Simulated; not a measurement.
# HfCl4 alone in a box

Computed with an electronic-structure code (DFT PBE, scalar-relativistic, plane waves, PAW, unless a step's input says otherwise).

### 1 The starting structure

Bond lengths: Hf1–Cl2 2.303 Å, Hf1–Cl3 2.317 Å, Hf1–Cl4 2.352 Å, Hf1–Cl5 2.340 Å. Angles: Cl2–Hf1–Cl3 109.9°, Cl2–Hf1–Cl4 108.6°, Cl2–Hf1–Cl5 109.5°, Cl3–Hf1–Cl4 109.8°, Cl3–Hf1–Cl5 109.8°, Cl4–Hf1–Cl5 109.2°.

As a file:

```xyz
5

Hf    7.0091    7.2404    7.4994
Cl    8.3216    8.5946    8.8211
Cl    8.3498    5.8994    6.1684
Cl    5.6509    8.6006    6.1446
Cl    5.6502    5.9032    8.8554
```

### 2 Relaxation

input.yaml

```yaml
crystal:
  lattice:
    - [14.0, 0.0, 0.0]
    - [0.0, 14.5, 0.0]
    - [0.0, 0.0, 15.0]
  atoms:
    - { symbol: Hf, position: [0.5006522486, 0.499336409, 0.4999566759] }
    - { symbol: Cl, position: [0.5944007832, 0.5927311859, 0.5880712729] }
    - { symbol: Cl, position: [0.5964134835, 0.4068572966, 0.4112246415] }
    - { symbol: Cl, position: [0.4036386928, 0.5931427034, 0.4096385216] }
    - { symbol: Cl, position: [0.4035865165, 0.4071174018, 0.5903614784] }
  symmetry: { detect: false }
basis:
  ecutwfc: 420
kpoints:
  mp_grid: { grid: [1, 1, 1] }
hamiltonian:
  xc: pbe
scf:
  occupations: { method: gaussian, width: 0.005 }
output:
  forces: true
  eigenvalues: true
relax:
  adjacent_minimum: "off"
  f_tol: 0.01
  max_steps: 120
```

Launch:

```console
> dft run input.yaml --threads 4 --pin off --max-ram 11264MiB --backend cpu --events-out ev --progress --plain --runs-dir out
```

**Question.** How long does this run take on 4 threads of Intel Xeon Platinum 8488C (Sapphire Rapids), shared host, and how much memory does it need?

About 16 s, with a peak of 1.5 GiB.
